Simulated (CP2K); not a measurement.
# CH3BClFO (SMILES OBC(F)Cl): GFN1-xTB, part 2 of 2

CP2K 2026.2. Earlier steps stand in the parts before.

### Step 3. The doublet cation

File molecule.inp:

```
&GLOBAL
  PROJECT molecule
  RUN_TYPE ENERGY_FORCE
  PRINT_LEVEL MEDIUM
&END GLOBAL

&FORCE_EVAL
  METHOD QUICKSTEP
  &DFT
    CHARGE 1
    MULTIPLICITY 2
    UKS T
    # Quickstep
    &QS
      METHOD XTB
      EPS_DEFAULT 1.0E-10
      &XTB
        GFN_TYPE TBLITE
        &TBLITE
          METHOD GFN1
        &END TBLITE
        CHECK_ATOMIC_CHARGES F
      &END XTB
    &END QS
    # cluster boundary conditions
    &POISSON
      PERIODIC NONE
      POISSON_SOLVER ANALYTIC
    &END POISSON
    &SCF
      SCF_GUESS ATOMIC
      EPS_SCF 1.0E-07
      MAX_SCF 150
      ADDED_MOS 4
      &DIAGONALIZATION
        ALGORITHM STANDARD
      &END DIAGONALIZATION
      &MIXING
        METHOD DIRECT_P_MIXING
        ALPHA 0.4
      &END MIXING
      &SMEAR ON
        METHOD FERMI_DIRAC
        ELECTRONIC_TEMPERATURE [K] 300
      &END SMEAR
    &END SCF
    &PRINT
      &MOMENTS
        PERIODIC F
        REFERENCE COM
        MAX_MOMENT 1
      &END MOMENTS
      &MO ON
        ENERGIES T
        OCCUPATION_NUMBERS T
        NDIGITS 6
        &EACH
          QS_SCF 0
        &END EACH
        ADD_LAST NUMERIC
      &END MO
      &HIRSHFELD OFF
      &END HIRSHFELD
    &END PRINT
  &END DFT
  &SUBSYS
    # vacuum box
    &CELL
      ABC 14.9 14.2 15.2
      PERIODIC NONE
    &END CELL
    &COORD
      O     -0.910350     0.220240     1.449220
      B      0.239470     0.191010     0.817500
      C      0.315790    -0.268180    -0.731350
      F     -0.884300    -0.797640    -1.151500
      Cl     0.644950     1.185890    -1.735190
      H     -1.697630    -0.046630     0.963990
      H      1.207500     0.517950     1.381280
      H      1.084570    -1.002630    -0.993940
    &END COORD
    &TOPOLOGY
      &CENTER_COORDINATES
      &END CENTER_COORDINATES
    &END TOPOLOGY
  &END SUBSYS
  &PRINT
    &FORCES ON
    &END FORCES
  &END PRINT
&END FORCE_EVAL
```

Run with:

```sh
$ OMP_NUM_THREADS=1 cp2k.psmp -i molecule.inp -o molecule.out
```

The program printed:

```text
CP2K| version string:                                       CP2K version 2026.2
 CP2K| Input file name                                              molecule.inp

 GLOBAL| Basis set file name                                           BASIS_SET
 GLOBAL| Potential file name                                           POTENTIAL
 GLOBAL| Coordinate file name                                      __STD_INPUT__
 GLOBAL| Method name                                                        CP2K
 GLOBAL| Project name                                                   molecule
 GLOBAL| Run type                                                   ENERGY_FORCE
 GLOBAL| FFT library                                                       FFTW3
 GLOBAL| Diagonalization library                                       ScaLAPACK
 GLOBAL| Global print level                                               MEDIUM
 GLOBAL| Total number of message passing processes                             1
 GLOBAL| Number of threads for this process                                    1
 GLOBAL| CPU model name                                                  UNKNOWN

 CELL| Volume [angstrom^3]:                                          3216.016000
 CELL| Vector a [angstrom]:      14.900     0.000     0.000   |a| =    14.900000
 CELL| Vector b [angstrom]:       0.000    14.200     0.000   |b| =    14.200000
 CELL| Vector c [angstrom]:       0.000     0.000    15.200   |c| =    15.200000
 CELL| Angle (b,c), alpha [degree]:                                    90.000000
 CELL| Angle (a,c), beta  [degree]:                                    90.000000
 CELL| Angle (a,b), gamma [degree]:                                    90.000000
 CELL| Numerically orthorhombic:                                             YES
 CELL| Periodicity                                                          NONE

 GENERATE|  Preliminary Number of Bonds generated:                             0
 GENERATE|  Achieved consistency in connectivity generation.

                  #####   #####        #     #   #     #       #
                 #     # #     #      #    ##### #     #   # #####  ####
                 #     # #           #       #   ###   #       #   #    #
                 #     #  #####     #        #   #  #  #   #   #   ######
                 #   # #       #   #         #   #   # #   #   #   #
                 #    #  #     #  #          #   #  #  # # #   #    #   #
                  #### #  #####  #           #   ###   ##  #   #     ###

                                   GFN1-xTB
                                 Version 0.0

 xTB| Parameter file                                             xTB1_parameters
 xTB| Basis expansion STO-NG                                                   6
 xTB| Basis expansion STO-NG for Hydrogen                                      4
 xTB| Repulsive pair potential accuracy                               0.1000E-09
 xTB| Repulsive enhancement factor                                      0.000000
 xTB| Halogen interaction potential                                            T
 xTB| Halogen interaction potential cutoff radius                         20.000
 xTB| Nonbonded interactions                                                   F
 xTB| vdW potential type:                                              DFTD3(BJ)
 xTB| D3 Dispersion: Parameter                                         dftd3.dat
 xTB| Huckel constants ks kp kd                        1.850     2.250     2.000
 xTB| Huckel constants ksp k2sh                                  2.080     2.850
 xTB| Mataga-Nishimoto exponent                                            2.000
 xTB| Repulsion potential exponent                                         1.500
 xTB| Coordination number scaling kcn(s) kcn(p) kc     0.006    -0.003    -0.005
 xTB| Electronegativity scaling                                           -0.007
 xTB| Halogen potential scaling kxr kx2                          1.300     0.440
 xTB| SCC mixer:                                                       AUTO
 xTB| tblite accuracy:                                                 1.000E+00
 xTB| tblite SCC mixer damping:                                            0.400
 xTB| tblite SCC mixer iterations:                                           250
 xTB| tblite SCC mixer memory:                                               250
 xTB| tblite SCC mixer solver:                                         GVD
 xTB| tblite SCC mixer omega0:                                         1.000E-02
 xTB| tblite SCC mixer min weight:                                     1.000E+00
 xTB| tblite SCC mixer max weight:                                     1.000E+05
 xTB| tblite SCC mixer weight factor:                                  1.000E-02

 ATOMIC KIND INFORMATION

  1. Atomic kind: O                                     Number of atoms:       1

     Orbital Basis Set                                                 O _STO-6G

       Number of orbital shell sets:                                           2
       Number of orbital shells:                                               2
       Number of primitive Cartesian functions:                               12
       Number of Cartesian basis functions:                                    4
       Number of spherical basis functions:                                    4
       Norm type:                                                              3

     AE Potential information for                                         Oxygen
       Gaussian exponent of the core charge distribution:               3.753049
       Electronic configuration (s p d ...):                       2   4   0   0

[... 154 lines left out ...]
  Step     Update method      Time    Convergence         Total energy    Change
[... 20 lines left out ...]
  *** SCF run converged in    18 steps ***

  Core Hamiltonian energy:                                    -18.96490182624567
  Repulsive potential energy:                                   0.09959190152717
  Electrostatic energy:                                         0.16389339786165
  Self-consistent dispersion energy:                            0.00000000000000
  Non-self consistent dispersion energy:                       -0.00224074135571
  Correction for halogen bonding:                               0.00000000000000
  Electronic entropic energy:                                  -0.00006474974522
  Fermi energy:                                                -0.67362901496376

  Total energy:                                               -18.70631694875711
  Total energy (extrapolated to T->0):                        -18.70628457388450

 MULLIKEN POPULATION ANALYSIS

 # Atom  Element  Kind  Atomic population (alpha,beta)   Net charge  Spin moment
      1   O          1           3.248448     3.196096    -0.444545     0.052352
      2   B          2           1.318150     1.205249     0.476601     0.112901
      3   C          3           1.970644     1.794613     0.234742     0.176031
[... 4 lines of this table left out ...]
      8   H          6           0.450680     0.415661     0.133658     0.035019
 # Total charge and spin        14.994505    14.005495     1.000000

 TB_DIPOLE| Dipole type                                             non-periodic
 TB_DIPOLE| Ref. Point [Bohr]      14.51175645      13.80753533      13.47838894
 TB_DIPOLE| Moment [a.u.]           0.89963749       0.10654795       0.29520363
 TB_DIPOLE| Moment [Debye]          2.28665019       0.27081784       0.75033270
 TB_DIPOLE| Derivative [a.u.]       0.00000000       0.00000000       0.00000000

 MO| ALPHA EIGENVALUES AND OCCUPATION NUMBERS
 MO|
 MO|  Index      Eigenvalue [a.u.]        Eigenvalue [eV]             Occupation
 MO|      1              -1.195795             -32.539239               1.000000
 MO|      2              -1.093908             -29.766753               1.000000
 MO|      3              -1.022859             -27.833413               1.000000
[... 27 lines of this table left out ...]
 MO|     31               0.361274               9.830764               0.000000
 MO| Sum:                                                              14.994505
 MO| E(Fermi):           -0.673629 a.u.        -18.330378 eV

 MO| BETA EIGENVALUES AND OCCUPATION NUMBERS
 MO|
 MO|  Index      Eigenvalue [a.u.]        Eigenvalue [eV]             Occupation
 MO|      1              -1.179615             -32.098957               1.000000
 MO|      2              -1.089481             -29.646274               1.000000
 MO|      3              -1.019674             -27.746729               1.000000
[... 14 lines of this table left out ...]
 MO|     18              -0.340936              -9.277352               0.000000
 MO| Sum:                                                              14.005495
 MO| E(Fermi):           -0.673629 a.u.        -18.330378 eV

 ENERGY| Total FORCE_EVAL ( QS ) energy [hartree]            -18.706316948757109

 FORCES| Atomic forces [hartree/bohr]
 FORCES|   Atom     x               y               z               |f|
 FORCES|      1  1.34184381E-02 -3.68435880E-03 -2.02803654E-02   2.45951663E-02
 FORCES|      2 -1.41539637E-02  3.76827597E-03  2.43572024E-02   2.84219616E-02
 FORCES|      3 -1.28882007E-02  1.00656200E-02 -4.94576095E-02   5.20910507E-02
[... 5 lines of this table left out ...]
 FORCES| Sum    -4.79217360E-17  7.65446734E-17  0.00000000E+00
 FORCES| Total atomic force                                       9.03082488E-17

 MEMORY| Estimated peak process memory [MiB]                                 144

 -------------------------------------------------------------------------------
 ----                             MULTIGRID INFO                            ----
 -------------------------------------------------------------------------------
 total grid count     :          5700              cutoff [a.u.]            1.00

 -------------------------------------------------------------------------------
 -                                                                             -
 -                                T I M I N G                                  -
 -                                                                             -
 -------------------------------------------------------------------------------
 SUBROUTINE                       CALLS  ASD         SELF TIME        TOTAL TIME
                                MAXIMUM       AVERAGE  MAXIMUM  AVERAGE  MAXIMUM
 CP2K                                 1  1.0    0.003    0.003    0.066    0.066
 qs_forces                            1  2.0    0.000    0.000    0.056    0.056
 qs_energies                          1  3.0    0.000    0.000    0.053    0.053
 scf_env_do_scf                       1  4.0    0.000    0.000    0.048    0.048
 scf_env_do_scf_inner_loop           18  5.0    0.002    0.002    0.048    0.048
 qs_scf_new_mos                      18  6.0    0.000    0.000    0.041    0.041
 cp_dbcsr_plus_fm_fm_t               40  7.9    0.000    0.000    0.023    0.023
 calculate_dm_sparse                 38  7.0    0.000    0.000    0.022    0.022
 dbcsr_multiply_generic              40  8.9    0.001    0.001    0.018    0.018
 make_m2s                            80  9.9    0.001    0.001    0.009    0.009
 copy_dbcsr_to_fm                    72  7.4    0.000    0.000    0.008    0.008
 qs_diis_b_step                      17  7.0    0.000    0.000    0.008    0.008
 eigensolver                         37  7.0    0.001    0.001    0.007    0.007
 dbcsr_complete_redistribute        151  9.2    0.004    0.004    0.007    0.007
 qs_init_subsys                       1  2.0    0.002    0.002    0.005    0.005
 -------------------------------------------------------------------------------

 -------------------------------------------------------------------------------
```

Wall time 0.3 s (1 thread of Arm Neoverse V1, shared host).

### Step 4. Outcome

This closing draws on all 2 parts.

Level: GFN1-xTB.

```
                                                   quantity         value
                             singlet CH3BClFO: total energy  -19.26129 Eh
singlet CH3BClFO: dipole moment (from atomic charges alone)        1.32 D
                              singlet CH3BClFO: HOMO energy     -12.10 eV
                              singlet CH3BClFO: LUMO energy      -6.96 eV
                            singlet CH3BClFO: HOMO–LUMO gap       5.14 eV
                 singlet CH3BClFO: largest force on an atom    1.291 eV/Å
                               doublet cation: total energy  -18.70632 Eh
         doublet cation: HOMO energy (highest over α and β)     -18.46 eV
          doublet cation: LUMO energy (lowest over α and β)     -18.20 eV
                   doublet cation: largest force on an atom    2.679 eV/Å
         vertical ionisation energy (to the doublet cation)     15.102 eV
```

Removing an electron at fixed nuclei costs 15.10 eV (1457 kJ/mol). The largest force (singlet CH3BClFO) is 1.29 eV/Å: the shape isn't a stationary point for this species at this level. No empirical shift is applied, and without it xTB methods put this difference several eV too high. The dipole (singlet CH3BClFO) comes from point charges on the atoms alone, without atomic dipoles, so it is partial.
